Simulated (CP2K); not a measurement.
# C2H7BFN (SMILES BC(C)(N)F) at 3 levels

Wanted: a comparison of 3 runs (GFN2-xTB, PM6, GFN1-xTB) of C2H7BFN. 

The calculation is run with CP2K 2026.2.

4 further runs of the same task are left out: 4 set aside as unsound or not needed.

**1. The system as given**

C2H7BFN: 12 atoms, total charge 0, spin state singlet. As SMILES, `BC(C)(N)F`. Geometry: relaxed at GFN2-xTB. This is one conformer, not always the lowest.

Bond lengths: B1–C2 1.587 Å, C2–C3 1.537 Å, C2–N4 1.424 Å, C2–F5 1.443 Å, B1–H6 1.164 Å, B1–H7 1.165 Å, C3–H8 1.087 Å, C3–H9 1.089 Å, C3–H10 1.085 Å, N4–H11 1.012 Å, N4–H12 1.015 Å. Some angles: B1–C2–C3 107.0°, B1–C2–N4 115.3°, B1–C2–F5 110.9°, C3–C2–N4 109.3°, C3–C2–F5 105.0°, N4–C2–F5 108.9°, C2–B1–H6 118.0°, C2–B1–H7 119.5°, C2–C3–H8 110.5°, C2–C3–H9 109.1°.

**2. The energy at GFN2-xTB (run 1)**

mol.inp reads:

```
&FORCE_EVAL
    METHOD Quickstep
    &DFT
        &QS
            METHOD XTB
            EPS_DEFAULT 1.0E-10
            &XTB
                GFN_TYPE TBLITE
                &TBLITE
                    METHOD GFN2
                &END TBLITE
                CHECK_ATOMIC_CHARGES F
            &END XTB
        &END QS
        &POISSON
            PERIODIC NONE
            POISSON_SOLVER ANALYTIC
        &END POISSON
        &SCF
            SCF_GUESS ATOMIC
            EPS_SCF 1.0E-07
            MAX_SCF 150
            ADDED_MOS 8
            &DIAGONALIZATION
                ALGORITHM STANDARD
            &END DIAGONALIZATION
            &MIXING
                METHOD DIRECT_P_MIXING
                ALPHA 0.4
            &END MIXING
            &SMEAR ON
                METHOD FERMI_DIRAC
                ELECTRONIC_TEMPERATURE [K] 300
            &END SMEAR
        &END SCF
        # extra output
        &PRINT
            &MOMENTS
                PERIODIC F
                REFERENCE COM
                MAX_MOMENT 1
            &END MOMENTS
            &MO ON
                ENERGIES T
                OCCUPATION_NUMBERS T
                NDIGITS 6
                &EACH
                    QS_SCF 0
                &END EACH
                ADD_LAST NUMERIC
            &END MO
            &HIRSHFELD OFF
            &END HIRSHFELD
        &END PRINT
    &END DFT
    &SUBSYS
        &CELL
            ABC 19.3 20.2 19.3
            PERIODIC NONE
        &END CELL
        &COORD
            B     -0.792970     1.211070    -0.599640
            C      0.140980    -0.038010    -0.308370
            C      0.556820     0.048150     1.169150
            N     -0.449000    -1.309540    -0.558020
            F      1.374920     0.057440    -1.050130
            H     -1.915250     1.135830    -0.301740
            H     -0.331020     2.181190    -1.049940
            H      0.984090     1.023060     1.387150
            H      1.304140    -0.716800     1.373680
            H     -0.312840    -0.120980     1.795310
            H     -0.749520    -1.404600    -1.519690
            H      0.189650    -2.066810    -0.337750
        &END COORD
        &TOPOLOGY
            &CENTER_COORDINATES
            &END CENTER_COORDINATES
        &END TOPOLOGY
    &END SUBSYS
&END FORCE_EVAL

&GLOBAL
    PROJECT_NAME mol
    RUN_TYPE ENERGY
    PRINT_LEVEL MEDIUM
&END GLOBAL
```

Command:

```console
$ OMP_NUM_THREADS=1 cp2k.psmp mol.inp > mol.out
```

Standard output:

```text
CP2K| version string:                                       CP2K version 2026.2
[...]
 GLOBAL| Method name                                                        CP2K
[...]
 GLOBAL| Run type                                                         ENERGY
[...]
                             - Atoms:                                         12
[...]
                             - Spherical basis functions:                     27
[...]
 Number of electrons:                                                         30
[...]
  *** SCF run converged in    17 steps ***
[...]
  Fermi energy:                                                -0.31614127290670
[...]
 TB_DIPOLE| Moment [Debye]         -1.69040205      -0.10330562       1.19030105
 TB_DIPOLE| Derivative [a.u.]       0.00000000       0.00000000       0.00000000
[...]
 ENERGY| Total FORCE_EVAL ( QS ) energy [hartree]            -16.715141719132358
[...]
```

It took 0.47 s on 1 thread of Arm Neoverse N1, shared host; peak memory 0.14 GiB.

**3. The energy at PM6 (run 2)**

molecule.xyz reads:

```xyz
12

B     -0.792970     1.211070    -0.599640
C      0.140980    -0.038010    -0.308370
C      0.556820     0.048150     1.169150
N     -0.449000    -1.309540    -0.558020
F      1.374920     0.057440    -1.050130
H     -1.915250     1.135830    -0.301740
H     -0.331020     2.181190    -1.049940
H      0.984090     1.023060     1.387150
H      1.304140    -0.716800     1.373680
H     -0.312840    -0.120980     1.795310
H     -0.749520    -1.404600    -1.519690
H      0.189650    -2.066810    -0.337750
```

gas.inp reads:

```
&GLOBAL
 PROJECT gas
 RUN_TYPE ENERGY
 PRINT_LEVEL MEDIUM
&END GLOBAL

&FORCE_EVAL
 METHOD QS
 &DFT
  CHARGE 0
  MULTIPLICITY 1
  &QS
   METHOD PM6
   EPS_DEFAULT 1.0E-10
   &SE
    &COULOMB
     CUTOFF [angstrom] 50
     RC_RANGE [angstrom] 0
    &END COULOMB
    &EXCHANGE
     CUTOFF [angstrom] 50
     RC_RANGE [angstrom] 0
    &END EXCHANGE
   &END SE
  &END QS
  &POISSON
   PERIODIC NONE
   POISSON_SOLVER ANALYTIC
  &END POISSON
  &SCF
   SCF_GUESS MOPAC
   EPS_SCF 1.0E-07
   MAX_SCF 25
   &OT ON
    MINIMIZER CG
    PRECONDITIONER FULL_SINGLE_INVERSE
    ENERGY_GAP 0.01
    LINESEARCH ADAPT
   &END OT
   &OUTER_SCF
    EPS_SCF 1.0E-07
    MAX_SCF 3
   &END OUTER_SCF
  &END SCF
  &PRINT
   &MOMENTS
    PERIODIC F
    REFERENCE COM
    MAX_MOMENT 1
   &END MOMENTS
   &MO_CUBES
    NLUMO 3
    NHOMO -1
    WRITE_CUBE F
   &END MO_CUBES
   &HIRSHFELD OFF
   &END HIRSHFELD
  &END PRINT
 &END DFT
 &SUBSYS
  &CELL
   ABC [angstrom] 19.3 20.2 19.3
   PERIODIC NONE
  &END CELL
  &TOPOLOGY
   COORD_FILE_NAME molecule.xyz
   COORD_FILE_FORMAT XYZ
   &CENTER_COORDINATES
   &END CENTER_COORDINATES
  &END TOPOLOGY
 &END SUBSYS
&END FORCE_EVAL
```

Command:

```console
$ OMP_NUM_THREADS=1 cp2k.psmp -i gas.inp > gas.out 2>&1
```

Standard output:

```text
CP2K| version string:                                       CP2K version 2026.2
[...]
 GLOBAL| Method name                                                        CP2K
[...]
 GLOBAL| Run type                                                         ENERGY
[...]
                             - Atoms:                                         12
[...]
                             - Spherical basis functions:                     27
[...]
 Number of electrons:                                                         30
[...]
     1 OT CG       0.16E+00    0.0     0.33132722       -32.7159725003 -3.27E+01
[...]
    17 OT CG       0.45E+00    0.0     0.00000010       -38.4311418275 -2.58E-12
  *** SCF run converged in    17 steps ***
  Core-core repulsion energy [eV]:                           2344.79381452146572
  Core Hamiltonian energy [eV]:                             -1703.89489254687192
  Two-electron integral energy [eV]:                        -3373.32694857516162
  Electronic energy [eV]:                                   -3390.55836683445250
  Total energy [eV]:                                        -1045.76455231298701
  Atomic reference energy [eV]:                              1044.01785526723620
  Heat of formation [kcal/mol]:                               -40.27979396273609
[...]
 SE_DIPOLE| Moment [Debye]          0.65316021       0.16007339      -0.46948500
 SE_DIPOLE| Derivative [a.u.]       0.00000000       0.00000000       0.00000000
 *** WARNING in qs_scf_post_se.F:140 :: Printing of MO cube files not ***
 *** implemented for Semi-Empirical method.                           ***
 ENERGY| Total FORCE_EVAL ( QS ) energy [hartree]            -38.431141827467961
[...]
```

Wall time 1.4 s (1 thread of Arm Neoverse N1, shared host); peak memory 0.14 GiB.

**4. The energy at GFN1-xTB (run 3)**

calc.inp reads:

```
&FORCE_EVAL
  METHOD QS
  &DFT
    CHARGE 0
    MULTIPLICITY 1
    &QS
      METHOD XTB
      EPS_DEFAULT 1.0E-10
      &XTB
        GFN_TYPE TBLITE
        &TBLITE
          METHOD GFN1
        &END TBLITE
        CHECK_ATOMIC_CHARGES F
      &END XTB
    &END QS
    &POISSON
      PERIODIC NONE
      POISSON_SOLVER ANALYTIC
    &END POISSON
    &SCF
      SCF_GUESS ATOMIC
      EPS_SCF 1.0E-06
      MAX_SCF 150
      ADDED_MOS 2
      &DIAGONALIZATION
        ALGORITHM STANDARD
      &END DIAGONALIZATION
      &MIXING
        METHOD DIRECT_P_MIXING
        ALPHA 0.4
      &END MIXING
      &SMEAR ON
        METHOD FERMI_DIRAC
        ELECTRONIC_TEMPERATURE [K] 300
      &END SMEAR
    &END SCF
    &PRINT
      &MOMENTS
        PERIODIC F
        REFERENCE COM
        MAX_MOMENT 1
      &END MOMENTS
      &MO ON
        ENERGIES T
        OCCUPATION_NUMBERS T
        NDIGITS 6
        &EACH
          QS_SCF 0
        &END EACH
        ADD_LAST NUMERIC
      &END MO
      &HIRSHFELD OFF
      &END HIRSHFELD
    &END PRINT
  &END DFT
  &SUBSYS
    &CELL
      ABC [angstrom] 13.3 14.2 13.3
      PERIODIC NONE
    &END CELL
    &COORD
      UNIT bohr
      B     -1.4984961     2.2885906    -1.1331554
      C      0.2664136    -0.0718285    -0.5827348
      C      1.0522373     0.0909903     2.2093733
      N     -0.8484870    -2.4746719    -1.0545050
      F      2.5982222     0.1085459    -1.9844581
      H     -3.6192980     2.1464076    -0.5702060
      H     -0.6255371     4.1218517    -1.9840990
      H      1.8596606     1.9333032     2.6213336
      H      2.4644674    -1.3545557     2.5958790
      H     -0.5911819    -0.2286191     3.3926442
      H     -1.4163875    -2.6543093    -2.8717979
      H      0.3583866    -3.9057049    -0.6382550
    &END COORD
    &TOPOLOGY
      &CENTER_COORDINATES
      &END CENTER_COORDINATES
    &END TOPOLOGY
  &END SUBSYS
&END FORCE_EVAL

&GLOBAL
  PROJECT_NAME calc
  RUN_TYPE ENERGY
  PRINT_LEVEL MEDIUM
&END GLOBAL
```

Command:

```console
$ OMP_NUM_THREADS=1 cp2k.psmp -i calc.inp > calc.out 2>&1
```

Standard output:

```text
CP2K| version string:                                       CP2K version 2026.2
[...]
 GLOBAL| Method name                                                        CP2K
[...]
 GLOBAL| Run type                                                         ENERGY
[...]
                             - Atoms:                                         12
[...]
                             - Spherical basis functions:                     34
[...]
 Number of electrons:                                                         30
[...]
  *** SCF run converged in    12 steps ***
[...]
  Fermi energy:                                                -0.33140013307217
[...]
 TB_DIPOLE| Moment [Debye]         -1.44905252      -0.33683165       0.94097258
 TB_DIPOLE| Derivative [a.u.]       0.00000000       0.00000000       0.00000000
[...]
 ENERGY| Total FORCE_EVAL ( QS ) energy [hartree]            -17.723217054042696
[...]
```

Wall time 0.44 s (1 thread of Arm Neoverse N1, shared host); peak memory 0.14 GiB.

**5. Overview of the runs**

| run | level | iteration cap | starting guess | energy (Eh) | dipole moment (D) | HOMO energy (eV) | LUMO energy (eV) | wall time |
| --- | --- | --- | --- | --- | --- | --- | --- | --- |
| 1 | GFN2-xTB | 150 | atomic | -16.715142 | 2.07 | -10.68 | -7.71 | 0.47 s |
| 2 | PM6 | 25 | mopac | -38.431142 | 0.82 | – | – | 1.4 s |
| 3 | GFN1-xTB | 150 | atomic | -17.723217 | 1.76 | -11.62 | -8.12 | 0.44 s |

**6. What came out**

| quantity | value |
| --- | --- |
| run 3: total energy | -17.72322 Eh |
| run 3: dipole moment (from atomic charges alone) | 1.76 D |
| run 3: HOMO energy | -11.62 eV |
| run 3: LUMO energy | -8.12 eV |
| run 3: HOMO–LUMO gap | 3.50 eV |

In words: The dipole moment (its size) runs from 0.82 D (PM6) to 2.07 D (GFN2-xTB). Some of these are taken from atomic charges alone. Force-field and semi-empirical energies have zeros of their own, so their totals don't compare. All runs together took 2.3 s, the longest 1.4 s.
